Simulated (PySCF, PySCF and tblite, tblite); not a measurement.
# C₆H₁₀O₄: conformers and averaged spectra, part 2 of 2

PySCF and tblite. Atoms count from 0.

## 5. Shieldings, conformer 2: PBE0/6-31G*

The job: settings as JSON, then the geometry in Å.

```
{"job": {"xc": "PBE0", "basis": "6-31G*", "kind": "nmr", "pop": false}, "charge": 0, "multiplicity": 1}
C     -3.477213     0.571749    -0.035809
O     -2.058588     0.457797    -0.072997
C     -1.578903    -0.689877    -0.507555
O     -2.237443    -1.627285    -0.866848
C     -0.043061    -0.682141    -0.497823
O      0.382278     0.334352    -1.358109
C      1.795652     0.428382    -1.387679
C      2.343009     0.658892     0.020931
C      1.785440    -0.445821     0.918553
O      0.372622    -0.492922     0.823425
H     -3.892139     0.442297    -1.037127
H     -3.899577    -0.190483     0.621617
H     -3.690747     1.567572     0.342916
H      0.320231    -1.665778    -0.869311
H      2.021710     1.261569    -2.054418
H      2.215930    -0.499401    -1.807672
H      1.993949     1.625503     0.385692
H      3.431825     0.640792     0.018935
H      2.004173    -0.264660     1.971686
H      2.205705    -1.419861     0.621250
```

What it wrote:

```text
coarse grid: 17064 points
cycle   1  E = -534.7967408890  dE =  1.783e+00  |g| = 1.089e+00  |ddm| = 4.259e+00
cycle   2  E = -534.4237491124  dE =  3.730e-01  |g| = 1.791e+00  |ddm| = 2.102e+00
cycle   3  E = -535.0077283024  dE = -5.840e-01  |g| = 2.815e-01  |ddm| = 1.419e+00
cycle   4  E = -535.0216626114  dE = -1.393e-02  |g| = 1.068e-01  |ddm| = 2.944e-01
cycle   5  E = -535.0236907252  dE = -2.028e-03  |g| = 1.962e-02  |ddm| = 7.960e-02
cycle   6  E = -535.0237743105  dE = -8.359e-05  |g| = 5.847e-03  |ddm| = 2.183e-02
cycle   7  E = -535.0237812280  dE = -6.918e-06  |g| = 1.341e-03  |ddm| = 5.175e-03
final grid: 165800 points
cycle   8  E = -534.9363622054  dE = -2.253e-05  |g| = 1.499e-02  |ddm| = 2.813e-02
cycle   9  E = -534.9363126600  dE =  4.955e-05  |g| = 2.223e-02  |ddm| = 2.577e-02
cycle  10  E = -534.9364063975  dE = -9.374e-05  |g| = 2.502e-03  |ddm| = 1.547e-02
cycle  11  E = -534.9364075754  dE = -1.178e-06  |g| = 5.212e-04  |ddm| = 1.930e-03
cycle  12  E = -534.9364076274  dE = -5.199e-08  |g| = 1.410e-04  |ddm| = 5.549e-04
cycle  13  E = -534.9364076314  dE = -4.012e-09  |g| = 3.565e-05  |ddm| = 1.444e-04
cycle  14  E = -534.9364076316  dE = -2.660e-10  |g| = 9.815e-06  |ddm| = 4.151e-05
converged SCF energy = -534.9364076316

GIAO shielding tensors (ppm)
atom      isotropic    diamagn.    paramagn.     s11        s22        s33       span
  0 C      145.267     240.852     -95.585    117.244    131.213    187.343     70.099
  1 O      174.295     398.031    -223.735      5.068    251.554    266.264    261.195
  2 C       38.514     249.693    -211.179    -49.211     71.525     93.229    142.440
  3 O      -57.324     397.352    -454.677   -300.687   -191.491    320.205    620.891
  4 C       96.510     240.938    -144.427     85.015     95.200    109.316     24.301
  5 O      268.340     394.723    -126.383    214.586    270.303    320.131    105.546
  6 C      131.368     240.125    -108.756    109.083    118.964    166.058     56.974
  7 C      170.114     246.775     -76.661    161.535    166.772    182.036     20.502
  8 C      131.382     240.354    -108.972    109.090    118.980    166.076     56.986
  9 O      268.351     395.504    -127.153    214.617    270.317    320.119    105.501
 10 H       28.536      26.711       1.825     24.664     26.549     34.394      9.730
 11 H       28.533      26.991       1.541     24.662     26.547     34.388      9.726
 12 H       28.755      27.948       0.806     24.903     27.566     33.796      8.893
 13 H       27.203      30.439      -3.236     24.325     25.830     31.454      7.129
 14 H       28.119      28.702      -0.584     23.866     27.298     33.192      9.327
 15 H       28.504      29.059      -0.554     24.058     28.085     33.370      9.312
 16 H       30.120      29.818       0.302     27.430     28.113     34.819      7.389
 17 H       31.514      29.285       2.229     28.310     28.392     37.841      9.531
 18 H       28.120      29.074      -0.953     23.867     27.301     33.194      9.327
 19 H       28.506      29.420      -0.914     24.059     28.086     33.372      9.313
```

It took 44 s on 1 thread of Arm Neoverse N1, shared host; peak memory 0.83 GiB.

This run: HOMO -7.63 eV, LUMO 0.43 eV; dipole 2.58 D.

## 6. Shieldings, conformer 3: PBE0/6-31G*

The job: settings as JSON, then the geometry in Å.

```
{"job": {"xc": "PBE0", "basis": "6-31G*", "kind": "nmr", "pop": false}, "charge": 0, "multiplicity": 1}
C      3.635742    -0.953903     0.448871
O      2.393821    -0.496363    -0.081359
C      1.440909    -0.241345     0.812002
O      1.570566    -0.344206     1.995100
C      0.151146     0.180137     0.091778
O     -0.633403    -0.975507    -0.011936
C     -1.881437    -0.703476    -0.625544
C     -2.626491     0.386340     0.144454
C     -1.688885     1.587952     0.260471
O     -0.451688     1.197002     0.828337
H      4.042403    -0.216313     1.143027
H      3.492859    -1.896757     0.979269
H      4.296844    -1.087911    -0.403060
H      0.400914     0.547328    -0.929448
H     -2.422845    -1.650365    -0.620401
H     -1.716056    -0.383089    -1.666912
H     -2.861636     0.019741     1.144069
H     -3.545909     0.662328    -0.369766
H     -2.088434     2.354639     0.925251
H     -1.513568     2.024447    -0.736548
```

What it wrote:

```text
coarse grid: 17064 points
cycle   1  E = -534.7902773312  dE =  1.781e+00  |g| = 1.098e+00  |ddm| = 4.262e+00
cycle   2  E = -534.3336547954  dE =  4.566e-01  |g| = 1.909e+00  |ddm| = 2.267e+00
cycle   3  E = -535.0020462016  dE = -6.684e-01  |g| = 3.213e-01  |ddm| = 1.598e+00
cycle   4  E = -535.0205356514  dE = -1.849e-02  |g| = 1.073e-01  |ddm| = 3.106e-01
cycle   5  E = -535.0225469885  dE = -2.011e-03  |g| = 2.136e-02  |ddm| = 7.786e-02
cycle   6  E = -535.0226440301  dE = -9.704e-05  |g| = 6.768e-03  |ddm| = 2.386e-02
cycle   7  E = -535.0226531457  dE = -9.116e-06  |g| = 1.685e-03  |ddm| = 6.551e-03
final grid: 165800 points
cycle   8  E = -534.9355763051  dE = -2.241e-05  |g| = 1.549e-02  |ddm| = 3.088e-02
cycle   9  E = -534.9355199962  dE =  5.631e-05  |g| = 2.336e-02  |ddm| = 2.641e-02
cycle  10  E = -534.9356224043  dE = -1.024e-04  |g| = 2.851e-03  |ddm| = 1.635e-02
cycle  11  E = -534.9356239651  dE = -1.561e-06  |g| = 5.058e-04  |ddm| = 2.213e-03
cycle  12  E = -534.9356240134  dE = -4.829e-08  |g| = 1.356e-04  |ddm| = 5.076e-04
cycle  13  E = -534.9356240171  dE = -3.715e-09  |g| = 3.756e-05  |ddm| = 1.426e-04
cycle  14  E = -534.9356240174  dE = -2.924e-10  |g| = 1.128e-05  |ddm| = 4.529e-05
converged SCF energy = -534.9356240174

GIAO shielding tensors (ppm)
atom      isotropic    diamagn.    paramagn.     s11        s22        s33       span
  0 C      145.474     240.621     -95.147    117.400    131.785    187.238     69.838
  1 O      166.881     396.909    -230.028      0.192    245.543    254.909    254.717
  2 C       39.097     250.242    -211.145    -49.939     77.012     90.218    140.157
  3 O      -49.830     398.405    -448.235   -292.676   -199.120    342.306    634.983
  4 C       99.216     244.899    -145.683     85.382    100.629    111.637     26.256
  5 O      267.463     393.566    -126.103    211.915    274.552    315.924    104.009
  6 C      130.721     241.388    -110.667    108.006    118.529    165.628     57.622
  7 C      170.244     246.403     -76.159    161.698    166.815    182.218     20.520
  8 C      131.415     241.201    -109.787    109.611    118.972    165.661     56.050
  9 O      268.943     392.531    -123.588    217.133    274.217    315.479     98.346
 10 H       28.483      26.399       2.083     24.699     26.598     34.151      9.452
 11 H       28.587      26.749       1.838     24.649     26.829     34.283      9.634
 12 H       28.873      27.369       1.504     25.163     27.549     33.906      8.743
 13 H       27.250      31.526      -4.276     24.142     25.990     31.619      7.477
 14 H       28.103      29.259      -1.157     23.759     27.349     33.200      9.440
 15 H       28.517      29.631      -1.114     23.961     28.392     33.198      9.236
 16 H       30.095      29.324       0.772     27.189     28.118     34.979      7.790
 17 H       31.520      28.967       2.553     28.274     28.454     37.833      9.559
 18 H       28.059      28.920      -0.861     23.744     27.239     33.193      9.448
 19 H       28.497      29.284      -0.787     24.215     27.989     33.286      9.071
```

It took 44 s on 1 thread of Arm Neoverse N1, shared host; peak memory 0.78 GiB.

Key values: HOMO -7.58 eV, LUMO 0.42 eV; dipole 2.88 D.

## 7. Shieldings, conformer 4: PBE0/6-31G*

The job: settings as JSON, then the geometry in Å.

```
{"job": {"xc": "PBE0", "basis": "6-31G*", "kind": "nmr", "pop": false}, "charge": 0, "multiplicity": 1}
C      3.485905     0.062776     0.288369
O      2.302513    -0.652494    -0.058948
C      1.139840    -0.040317     0.130396
O      1.017777     1.078129     0.555077
C     -0.022068    -0.976356    -0.283577
O     -0.774947    -1.292215     0.869187
C     -2.071496    -0.716649     0.869798
C     -2.012448     0.738121     0.417351
C     -1.476278     0.749875    -1.019482
O     -0.774147    -0.455077    -1.324770
H      3.325309     1.135602     0.169232
H      3.748537    -0.151078     1.325646
H      4.270398    -0.288898    -0.377650
H      0.420861    -1.907914    -0.664855
H     -2.425087    -0.811522     1.897140
H     -2.730183    -1.290813     0.202124
H     -1.330530     1.281093     1.072572
H     -2.998946     1.195665     0.466776
H     -0.822229     1.613554    -1.186095
H     -2.289012     0.771722    -1.749285
```

What it wrote:

```text
coarse grid: 17064 points
cycle   1  E = -534.7952067788  dE =  1.748e+00  |g| = 1.080e+00  |ddm| = 4.277e+00
cycle   2  E = -534.3836799997  dE =  4.115e-01  |g| = 1.842e+00  |ddm| = 2.104e+00
cycle   3  E = -534.9981297120  dE = -6.144e-01  |g| = 3.024e-01  |ddm| = 1.474e+00
cycle   4  E = -535.0143745126  dE = -1.624e-02  |g| = 1.076e-01  |ddm| = 3.008e-01
cycle   5  E = -535.0164127499  dE = -2.038e-03  |g| = 2.193e-02  |ddm| = 8.212e-02
cycle   6  E = -535.0165165522  dE = -1.038e-04  |g| = 6.223e-03  |ddm| = 2.405e-02
cycle   7  E = -535.0165243624  dE = -7.810e-06  |g| = 1.417e-03  |ddm| = 5.917e-03
final grid: 165800 points
cycle   8  E = -534.9303030662  dE = -2.582e-05  |g| = 1.534e-02  |ddm| = 3.012e-02
cycle   9  E = -534.9302510969  dE =  5.197e-05  |g| = 2.280e-02  |ddm| = 2.658e-02
cycle  10  E = -534.9303495815  dE = -9.848e-05  |g| = 2.221e-03  |ddm| = 1.586e-02
cycle  11  E = -534.9303505139  dE = -9.324e-07  |g| = 5.483e-04  |ddm| = 1.808e-03
cycle  12  E = -534.9303505683  dE = -5.445e-08  |g| = 1.729e-04  |ddm| = 5.453e-04
cycle  13  E = -534.9303505744  dE = -6.064e-09  |g| = 3.303e-05  |ddm| = 1.578e-04
cycle  14  E = -534.9303505746  dE = -2.183e-10  |g| = 1.104e-05  |ddm| = 3.773e-05
converged SCF energy = -534.9303505746

GIAO shielding tensors (ppm)
atom      isotropic    diamagn.    paramagn.     s11        s22        s33       span
  0 C      147.605     242.907     -95.303    116.588    136.220    190.006     73.418
  1 O      165.049     395.692    -230.643     -2.685    245.225    252.607    255.292
  2 C       35.237     252.237    -217.000    -48.874     62.487     92.099    140.973
  3 O      -24.982     400.976    -425.959   -252.742   -162.633    340.427    593.169
  4 C      104.524     242.207    -137.683     95.395    105.616    112.562     17.166
  5 O      284.556     393.903    -109.347    237.644    292.897    323.127     85.483
  6 C      138.791     239.549    -100.758    114.366    128.688    173.319     58.953
  7 C      171.242     248.635     -77.393    162.284    174.375    177.065     14.781
  8 C      136.699     241.491    -104.792    114.408    122.887    172.803     58.396
  9 O      292.343     390.748     -98.404    236.274    314.865    325.890     89.616
 10 H       27.639      27.437       0.202     23.583     27.159     32.174      8.591
 11 H       29.000      27.430       1.570     24.704     27.147     35.148     10.444
 12 H       28.970      27.612       1.358     24.941     27.509     34.460      9.519
 13 H       26.904      30.283      -3.379     24.141     25.046     31.525      7.383
 14 H       28.514      28.468       0.046     24.197     27.491     33.854      9.657
 15 H       28.085      28.725      -0.640     23.728     26.677     33.850     10.122
 16 H       29.213      30.356      -1.143     25.193     28.657     33.790      8.596
 17 H       31.004      29.833       1.171     27.045     28.422     37.544     10.498
 18 H       27.896      29.419      -1.523     25.131     26.201     32.355      7.224
 19 H       28.367      29.686      -1.320     23.516     27.707     33.877     10.360
```

It took 45 s on 1 thread of Arm Neoverse N1, shared host; peak memory 0.84 GiB.

In short: HOMO -6.85 eV, LUMO 0.33 eV; dipole 0.68 D.

## 8. Averages: properties at PBE0/6-31G*

The job: settings as JSON, then the geometry in Å.

```
{"job": {"study": "conf", "smiles": "COC(=O)C1OCCCO1", "search": {"seed": 3022, "n_embed": 150, "ff_keep": 22, "window": 3.0, "nmax": 10, "temps": [180, 230, 298.15, 330, 400], "t_ref": 298.15, "order": 0.002}, "level": {"nmr": {"xc": "PBE0", "basis": "6-31G*"}}, "kind": "conf"}, "charge": 0, "multiplicity": 1}
C      3.213991     0.623598     0.247492
O      2.070522     0.260460    -0.520129
C      1.170134    -0.503105     0.089553
O      1.266313    -0.893403     1.222157
C      0.005709    -0.825932    -0.879359
O     -0.943504    -1.665482    -0.304842
C     -1.731707    -1.029762     0.695485
C     -2.375972     0.239259     0.137390
C     -1.262450     1.095141    -0.464948
O     -0.532567     0.346321    -1.423922
H      2.910807     1.122131     1.170224
H      3.792567    -0.266141     0.502580
H      3.796608     1.293796    -0.378402
H      0.430319    -1.380958    -1.726367
H     -1.111371    -0.792176     1.567526
H     -2.478739    -1.772465     0.979052
H     -2.896065     0.783217     0.924393
H     -3.083565    -0.028257    -0.648804
H     -0.588834     1.449956     0.330057
H     -1.657345     1.954482    -1.009035
```

What it wrote:

```text
conformer  sym    E(xTB)   E(DFT)   G(298.15 K)  weight  dipole/D
    1     C1      0.000    0.000    0.000   0.8793    2.082
    2     Cs      0.717    0.912    1.667   0.0527    2.580
    3     C1      2.005    1.462    1.521   0.0674    2.882
    4     C1      2.671    4.194    4.429   0.0005    0.682

mean shielding (ppm) by class
class atoms           180 K      230 K   298.15 K      330 K      400 K
  0 C  0            145.408    145.407    145.408    145.409    145.413
  1 O  1            170.221    170.211    170.172    170.148    170.087
  2 C  2             34.661     34.805     35.003     35.088     35.251
  3 O  3            -70.111    -69.515     -68.67    -68.291    -67.517
  4 C  4            103.965    103.762    103.498    103.388    103.182
  5 O  5,9           278.46    278.108    277.636    277.439    277.071
  6 C  6,8           135.39    135.246     135.05    134.967    134.811
  7 C  7            170.077    170.081    170.087     170.09    170.098
  8 H  10,11,12      28.554     28.556      28.56     28.562     28.565
  9 H  13            27.157     27.159     27.163     27.164     27.167
 10 H  14,18         28.067     28.068      28.07      28.07     28.071
 11 H  15,19         28.404     28.407     28.412     28.414     28.418
 12 H  16            31.432     31.386     31.323     31.296     31.241
 13 H  17            30.219     30.264     30.325     30.351     30.402
```

The search (ETKDG and KDG, MMFF94s, GFN2-xTB) embedded 150 structures, kept 7 distinct ones after the force field and 6 after xTB; 4 were carried on (window 3.0 kcal/mol at the search's own energies). Energies: PBE0/6-31G* with D3(BJ).

Conformer by conformer (298 K):

```csv
no.,group,mirror pair,ΔE xTB,ΔE DFT,ΔG,weight (%),μ (D),C0–O1–C2–O3 (°),O1–C2–C4–O5 (°),"A, B, C (GHz)"
1,C1,yes,0.00,0.00,0.00,87.9,2.08,0,178,"2.59, 0.99, 0.88"
2,Cs,no,0.72,0.91,1.67,5.3,2.58,0,-61,"2.89, 0.82, 0.80"
3,C1,yes,2.00,1.46,1.52,6.7,2.88,2,96,"3.32, 0.78, 0.72"
4,C1,yes,2.67,4.19,4.43,0.1,0.68,1,115,"2.82, 0.90, 0.87"
```

Energies in kcal/mol. ΔG holds xTB vibrations and rotation, symmetry numbers and mirror pairs.

Weights (%) by temperature:

```csv
no.,180 K,230 K,298 K,330 K,400 K
1,95.8,92.4,87.9,86.0,82.2
3,1.8,3.8,6.7,8.1,10.8
2,2.4,3.8,5.3,5.8,6.7
4,0.0,0.0,0.1,0.1,0.3
```

Other ways of weighting, at the same temperature:

```
                                  scheme    1    3   2   4  mean μ (D)
                         DFT free energy   88    7   5   0        2.16
            DFT energy, symmetry counted   84    7   9   0        2.18
                        DFT energy alone   77    7  16   0        2.21
            xTB energy, symmetry counted   84    3  12   1        2.15
                         xTB free energy   89    3   7   1        2.13
                   lowest conformer only  100    0   0   0        2.08
                           equal weights   25   25  25  25        2.06
conformers found from three starts alone    0  100   0   0        2.88
```

Shifts against references run at the same level (¹³C TMS 196.4, ¹H TMS 32.41, ¹⁷O H2O 326.0 ppm of shielding), by class of atoms, at 298 K:

```csv
atoms,environment,no. 1,no. 3,no. 2,average
C2,ester carbonyl carbon,161.9,157.3,157.9,161.4
C4,sp3 carbon bearing two oxygens,92.1,97.2,99.9,92.9
"C6, C8",sp3 CH2 bonded to O,60.8,65.3,65.0,61.3
C0,methyl carbon bonded to O,51.0,50.9,51.1,51.0
C7,sp3 CH2 in a ring,26.3,26.1,26.3,26.3
H13,hydrogen on an sp3 carbon bearing two oxygens,5.26,5.16,5.21,5.25
"H14, H18",hydrogen on an sp3 CH2 bonded to O,4.35,4.33,4.29,4.34
"H15, H19",hydrogen on an sp3 CH2 bonded to O,4.01,3.90,3.91,4.00
"H10, H11, H12",hydrogen on a methyl carbon bonded to O,3.86,3.77,3.80,3.85
H17,hydrogen on an sp3 CH2 in a ring,2.25,0.89,0.90,2.09
H16,hydrogen on an sp3 CH2 in a ring,0.92,2.32,2.29,1.09
O3,ester carbonyl oxygen,396.8,375.8,383.3,394.6
O1,ester alkoxy oxygen,155.8,159.1,151.7,155.8
"O5, O9",ether oxygen,47.0,57.8,57.6,48.3
```

Effective distances for nuclear Overhauser effects, ⟨r⁻⁶⟩^(−1/6) over all pairs of two classes (Å): H16···H17 1.78; H14···H15 2.00; H14···H16 2.47; H15···H17 2.47; H15···H16 2.62; H14···H17 2.96; H13···H15 3.27; H13···H14 3.65.

## 9. What came out

This closing draws on all 2 parts.

```
                         quantity                                                value
                       conformers  4; the first in weight is no. 1 (C1), 88 % at 298 K
          root-mean-square dipole                                               2.17 D
averaged ¹³C shifts (PBE0/6-31G*)                    161.4, 92.9, 61.3, 51.0, 26.3 ppm
 averaged ¹H shifts (PBE0/6-31G*)               5.25, 4.34, 4.00, 3.85, 2.09, 1.09 ppm
```

In words: Conformer 1 leads with 88 % at 298 K, and its share goes from 96 % at 180 K to 82 % at 400 K. Among conformers over 5 %, H16 differs by 1.40 ppm, while the average moves by 0.19 ppm from 180 to 400 K. Conformer 4 (0 % of the weight) has an imaginary mode: no true minimum, yet counted in the averages.
